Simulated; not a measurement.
# C₃H₁₀Si₂: geometry optimisation

The task: find the minimum of C₃H₁₀Si₂ nearest to the start.

Method: RHF/def2-SVP; program: unnamed code.

## Step 1: The starting structure

SMILES `[SiH3][SiH]1CCC1`, 15 atoms, charge 0, spin multiplicity 1.

Atoms are counted from 1 here; the program's logs count them from 0.

Bond lengths: Si1–Si2 2.351 Å, Si1–H6 1.508 Å, Si1–H7 1.508 Å, Si1–H8 1.508 Å, Si2–C3 1.918 Å, Si2–C5 1.918 Å, Si2–H9 1.512 Å, C3–C4 1.561 Å, C3–H10 1.107 Å, C3–H11 1.110 Å, C4–C5 1.561 Å, C4–H12 1.111 Å, C4–H13 1.112 Å, C5–H14 1.110 Å, C5–H15 1.107 Å. Angles: Si2–Si1–H6 111.6°, Si2–Si1–H7 109.3°, Si2–Si1–H8 111.6°, H6–Si1–H7 108.0°, H6–Si1–H8 108.1°, H7–Si1–H8 108.0°, Si1–Si2–C3 113.2°, Si1–Si2–C5 113.1°, Si1–Si2–H9 110.4°, C3–Si2–C5 77.8°, C3–Si2–H9 119.5°, C5–Si2–H9 119.5°, Si2–C3–C4 86.8°, Si2–C3–H10 121.9°, Si2–C3–H11 110.1°, C4–C3–H10 116.8°, C4–C3–H11 111.4°, H10–C3–H11 108.3° and more.

Coordinates:

```csv
atom,x (Å),y (Å),z (Å)
Si1,-2.0558,-0.0021,1.1913
Si2,0.2165,0.4846,0.8350
C3,1.2004,-0.9931,0.1083
C4,0.8611,-0.4135,-1.3005
C5,0.5873,1.0825,-0.9496
H6,-2.8740,1.2544,1.3475
H7,-2.5933,-0.7653,0.0066
H8,-2.2567,-0.8487,2.4224
H9,0.7822,1.2501,2.0099
H10,0.9062,-2.0430,0.2993
H11,2.2805,-0.8847,0.3422
H12,-0.0697,-0.8834,-1.6828
H13,1.6434,-0.5762,-2.0733
H14,1.5225,1.6809,-0.9660
H15,-0.1724,1.6067,-1.5606
```

## Step 2: Relaxation

Contents of input.yaml:

```yaml
crystal:
  periodic: [false, false, false]
  atoms:
    - { symbol: Si, position_ang: [-2.055785, -0.002082, 1.191298] }
    - { symbol: Si, position_ang: [0.216499, 0.484565, 0.835028] }
    - { symbol: C, position_ang: [1.200422, -0.993051, 0.108285] }
    - { symbol: C, position_ang: [0.861078, -0.41346, -1.300549] }
    - { symbol: C, position_ang: [0.587325, 1.082481, -0.94956] }
    - { symbol: H, position_ang: [-2.874041, 1.254448, 1.347534] }
    - { symbol: H, position_ang: [-2.593335, -0.765273, 0.006572] }
    - { symbol: H, position_ang: [-2.256672, -0.848684, 2.422394] }
    - { symbol: H, position_ang: [0.782152, 1.250073, 2.009888] }
    - { symbol: H, position_ang: [0.906206, -2.043004, 0.29929] }
    - { symbol: H, position_ang: [2.280476, -0.884738, 0.342198] }
    - { symbol: H, position_ang: [-0.069747, -0.88336, -1.682823] }
    - { symbol: H, position_ang: [1.64335, -0.576245, -2.073346] }
    - { symbol: H, position_ang: [1.522516, 1.680898, -0.965976] }
    - { symbol: H, position_ang: [-0.172443, 1.606732, -1.560631] }
basis:
  gaussian: { orbitals: def2-SVP }
hamiltonian:
  xc: hf
output:
  forces: true
relax:
  f_tol: 0.003
  max_steps: 120
```

Started as:

```console
$ dft run input.yaml --threads 1 --pin off --max-ram 2560MiB --backend cpu --events-out ev --progress --plain --runs-dir out
```

Standard output:

```text
Warning: RAYON_NUM_THREADS=1 ignored (pool sized by the plan → 1); use --threads N
The last accepted step is kept in <dir> (removed where the run ends without a failure and the disk answers)
Engine: dft, aarch64-unknown-linux-gnu
Functional definition: HF
  exchange = exact_x
  correlation = 0
1394 factors; integrals over basis functions are off by at most 3.8e-4 eV
mean field evaluation 1: about -18963.0495 eV, gradient 3.0e1 eV
mean field evaluation 2: about -18963.1073 eV, gradient 3.0e1 eV
mean field evaluation 4: about -18966.0879 eV, gradient 3.9e0 eV
mean field evaluation 8: about -18966.1431 eV, gradient 1.3e-1 eV
mean field -18966.14316975 eV, -696.9929057747 hartree, gradient 1.0e-5 eV, S^2 0.000000; 0 other end points of the search recorded, 0 dependent functions left out
the calculation of the forces begins
reference -18966.14316975 eV, -696.9929057747 hartree; 28, 28 occupied and 100, 100 virtual orbitals, 1394 factors
relax step   1: F+E_penalty+E_count = -18966.14316975 eV  Δ(F+E_penalty+E_count) = +0.000e0 eV  max|allowed force component| = 6.391e-1 eV/Å  Δτ_max = 0.0000 Å  (32 SCF iters, accepted)
these checks for a lower state are left out or cut short: starts, cluster_reference, orbital_swaps, neighbouring_geometries, increment
1394 factors; integrals over basis functions are off by at most 3.6e-4 eV
mean field evaluation 16: about -18966.2021 eV, gradient 9.9e-5 eV
mean field -18966.20214574 eV, -696.9950731025 hartree, gradient 7.1e-6 eV, S^2 0.000000; 0 other end points of the search recorded, 0 dependent functions left out
the calculation of the forces begins
reference -18966.20214574 eV, -696.9950731025 hartree; 28, 28 occupied and 100, 100 virtual orbitals, 1394 factors
relax step   2: F+E_penalty+E_count = -18966.20214574 eV  Δ(F+E_penalty+E_count) = -5.898e-2 eV  max|allowed force component| = 1.467e-1 eV/Å  Δτ_max = 0.0447 Å  (31 SCF iters, accepted)
these checks for a lower state are left out or cut short: starts, cluster_reference, orbital_swaps, neighbouring_geometries, increment
1394 factors; integrals over basis functions are off by at most 3.5e-4 eV
mean field -18966.20627918 eV, -696.9952250036 hartree, gradient 8.0e-6 eV, S^2 0.000000; 0 other end points of the search recorded, 0 dependent functions left out
the calculation of the forces begins
reference -18966.20627918 eV, -696.9952250036 hartree; 28, 28 occupied and 100, 100 virtual orbitals, 1394 factors
relax step   3: F+E_penalty+E_count = -18966.20627918 eV  Δ(F+E_penalty+E_count) = -4.133e-3 eV  max|allowed force component| = 8.018e-2 eV/Å  Δτ_max = 0.0231 Å  (30 SCF iters, accepted)
these checks for a lower state are left out or cut short: starts, cluster_reference, orbital_swaps, neighbouring_geometries, increment
1394 factors; integrals over basis functions are off by at most 3.5e-4 eV
mean field evaluation 32: about -18966.2071 eV, gradient 7.8e-6 eV
mean field -18966.20709615 eV, -696.9952550266 hartree, gradient 7.8e-6 eV, S^2 0.000000; 0 other end points of the search recorded, 0 dependent functions left out
the calculation of the forces begins
reference -18966.20709615 eV, -696.9952550266 hartree; 28, 28 occupied and 100, 100 virtual orbitals, 1394 factors
relax step   4: F+E_penalty+E_count = -18966.20709615 eV  Δ(F+E_penalty+E_count) = -8.170e-4 eV  max|allowed force component| = 2.227e-2 eV/Å  Δτ_max = 0.0156 Å  (24 SCF iters, accepted)
these checks for a lower state are left out or cut short: starts, cluster_reference, orbital_swaps, neighbouring_geometries, increment
1394 factors; integrals over basis functions are off by at most 3.5e-4 eV
mean field -18966.20767034 eV, -696.9952761276 hartree, gradient 7.9e-6 eV, S^2 0.000000; 0 other end points of the search recorded, 0 dependent functions left out
the calculation of the forces begins
reference -18966.20767034 eV, -696.9952761276 hartree; 28, 28 occupied and 100, 100 virtual orbitals, 1394 factors
relax step   5: F+E_penalty+E_count = -18966.20767034 eV  Δ(F+E_penalty+E_count) = -5.742e-4 eV  max|allowed force component| = 1.920e-2 eV/Å  Δτ_max = 0.0253 Å  (31 SCF iters, accepted)
these checks for a lower state are left out or cut short: starts, cluster_reference, orbital_swaps, neighbouring_geometries, increment
1394 factors; integrals over basis functions are off by at most 3.4e-4 eV
mean field -18966.20784597 eV, -696.9952825821 hartree, gradient 7.9e-6 eV, S^2 0.000000; 0 other end points of the search recorded, 0 dependent functions left out
the calculation of the forces begins
reference -18966.20784597 eV, -696.9952825821 hartree; 28, 28 occupied and 100, 100 virtual orbitals, 1394 factors
relax step   6: F+E_penalty+E_count = -18966.20784597 eV  Δ(F+E_penalty+E_count) = -1.756e-4 eV  max|allowed force component| = 2.356e-2 eV/Å  Δτ_max = 0.0214 Å  (31 SCF iters, accepted)
these checks for a lower state are left out or cut short: starts, cluster_reference, orbital_swaps, neighbouring_geometries, increment
1394 factors; integrals over basis functions are off by at most 3.4e-4 eV
mean field -18966.18479798 eV, -696.9944355841 hartree, gradient 7.8e-6 eV, S^2 0.000000; 0 other end points of the search recorded, 0 dependent functions left out
the calculation of the forces begins
reference -18966.18479798 eV, -696.9944355841 hartree; 28, 28 occupied and 100, 100 virtual orbitals, 1394 factors
relax step   7: F+E_penalty+E_count = -18966.18479798 eV  Δ(F+E_penalty+E_count) = +2.305e-2 eV  max|allowed force component| = 5.044e-1 eV/Å  Δτ_max = 0.0379 Å  (31 SCF iters, rejected (line search))
these checks for a lower state are left out or cut short: starts, cluster_reference, orbital_swaps, neighbouring_geometries, increment
1394 factors; integrals over basis functions are off by at most 3.4e-4 eV
mean field -18966.20790532 eV, -696.9952847629 hartree, gradient 2.3e-5 eV, S^2 0.000000; 0 other end points of the search recorded, 0 dependent functions left out
the calculation of the forces begins
reference -18966.20790532 eV, -696.9952847629 hartree; 28, 28 occupied and 100, 100 virtual orbitals, 1394 factors
relax step   8: F+E_penalty+E_count = -18966.20790532 eV  Δ(F+E_penalty+E_count) = -5.934e-5 eV  max|allowed force component| = 6.289e-3 eV/Å  Δτ_max = 0.0060 Å  (23 SCF iters, accepted)
these checks for a lower state are left out or cut short: starts, cluster_reference, orbital_swaps, neighbouring_geometries, increment
1394 factors; integrals over basis functions are off by at most 3.4e-4 eV
mean field -18966.20791358 eV, -696.9952850665 hartree, gradient 4.9e-5 eV, S^2 0.000000; 0 other end points of the search recorded, 0 dependent functions left out
the calculation of the forces begins
reference -18966.20791358 eV, -696.9952850665 hartree; 28, 28 occupied and 100, 100 virtual orbitals, 1394 factors
relax step   9: F+E_penalty+E_count = -18966.20791358 eV  Δ(F+E_penalty+E_count) = -8.259e-6 eV  max|allowed force component| = 1.598e-3 eV/Å  Δτ_max = 0.0023 Å  (20 SCF iters, accepted)
1394 factors; integrals over basis functions are off by at most 3.4e-4 eV
mean field evaluation 64: about -18966.1497 eV, gradient 2.5e-1 eV
mean field -18966.20791358 eV, -696.9952850665 hartree, gradient 4.9e-5 eV, S^2 0.000000; 1 other end points of the search recorded, 0 dependent functions left out
the calculation of the forces begins
reference -18966.20791358 eV, -696.9952850665 hartree; 28, 28 occupied and 100, 100 virtual orbitals, 1394 factors
Total energy: -18966.20791358 eV, -696.9952850665 hartree
Atom 0 at    -2.092871     0.001834     1.220976 Å, force    -0.000121    -0.000072     0.000066 eV/Å
Atom 1 at     0.194077     0.465510     0.808420 Å, force     0.000628     0.000863     0.000917 eV/Å
Atom 2 at     1.192677    -0.995483     0.098881 Å, force    -0.000437     0.000277     0.000781 eV/Å
Atom 3 at     0.911893    -0.405441    -1.314297 Å, force     0.001450     0.000005    -0.000870 eV/Å
Atom 4 at     0.582749     1.073604    -0.956321 Å, force    -0.000378     0.000270     0.000798 eV/Å
Atom 5 at    -2.860919     1.261620     1.393965 Å, force    -0.000146     0.000070     0.000025 eV/Å
Atom 6 at    -2.679805    -0.751755     0.083153 Å, force     0.000099     0.000025    -0.000027 eV/Å
Atom 7 at    -2.249161    -0.813618     2.452843 Å, force    -0.000132    -0.000098     0.000097 eV/Å
Atom 8 at     0.761075     1.218850     1.957810 Å, force     0.000062    -0.000392    -0.000693 eV/Å
Atom 9 at     0.889707    -2.031481     0.250974 Å, force    -0.000322    -0.000275     0.000320 eV/Å
Atom 10 at     2.251010    -0.910297     0.359107 Å, force    -0.000311     0.000232    -0.000642 eV/Å
Atom 11 at     0.033008    -0.886485    -1.749538 Å, force    -0.001470    -0.000755    -0.000606 eV/Å
Atom 12 at     1.729349    -0.528563    -2.028228 Å, force     0.001598     0.000400    -0.000097 eV/Å
Atom 13 at     1.483732     1.692581    -0.968316 Å, force    -0.000029    -0.000766    -0.000154 eV/Å
Atom 14 at    -0.168521     1.558424    -1.579826 Å, force    -0.000491     0.000215     0.000086 eV/Å
Dipole moment:     0.112823     0.005321    -0.054745 e Å
```

It took 34 s on 1 thread of Arm Neoverse V2, shared host; peak memory 0.29 GiB.

Energy and force along the way: (the energy doesn't fall at every step)

```csv
step,energy from step 1 (eV),largest force component (eV/Å)
1,0.0000,0.6391
2,-0.0590,0.1467
3,-0.0631,0.0802
4,-0.0639,0.0223
5,-0.0645,0.0192
6,-0.0647,0.0236
7,-0.0416,0.5044
8,-0.0647,0.0063
9,-0.0647,0.0016
```

Bond lengths before and after, largest changes first:

```csv
bond,before (Å),after (Å),change (Å)
Si2–H9,1.512,1.487,-0.025
Si1–H7,1.508,1.486,-0.023
Si1–H6,1.508,1.486,-0.022
Si1–H8,1.508,1.486,-0.022
C4–H13,1.112,1.092,-0.019
Si1–Si2,2.351,2.370,+0.019
C4–H12,1.111,1.092,-0.018
C3–H11,1.110,1.093,-0.017
```

## Step 3: Summary of results

```
             quantity      value
        energy gained  0.0647 eV
root mean square move    0.066 Å
        dipole moment     0.60 D
```

What this shows: Bond lengths: Si1–Si2 2.370 Å, Si1–H6 1.486 Å, Si1–H7 1.486 Å, Si1–H8 1.486 Å, Si2–C3 1.907 Å, Si2–C5 1.907 Å, Si2–H9 1.487 Å, C3–C4 1.557 Å, C3–H10 1.090 Å, C3–H11 1.093 Å, C4–C5 1.557 Å, C4–H12 1.092 Å, C4–H13 1.092 Å, C5–H14 1.093 Å, C5–H15 1.090 Å. Angles: Si2–Si1–H6 110.7°, Si2–Si1–H7 110.3°, Si2–Si1–H8 110.7°, H6–Si1–H7 108.4°, H6–Si1–H8 108.3°, H7–Si1–H8 108.4°, Si1–Si2–C3 114.9°, Si1–Si2–C5 114.9°, Si1–Si2–H9 109.4°, C3–Si2–C5 78.1°, C3–Si2–H9 118.4°, C5–Si2–H9 118.4°, Si2–C3–C4 87.3°, Si2–C3–H10 122.1°, Si2–C3–H11 111.0°, C4–C3–H10 115.9°, C4–C3–H11 111.2°, H10–C3–H11 108.1° and more. No frequencies were computed here.
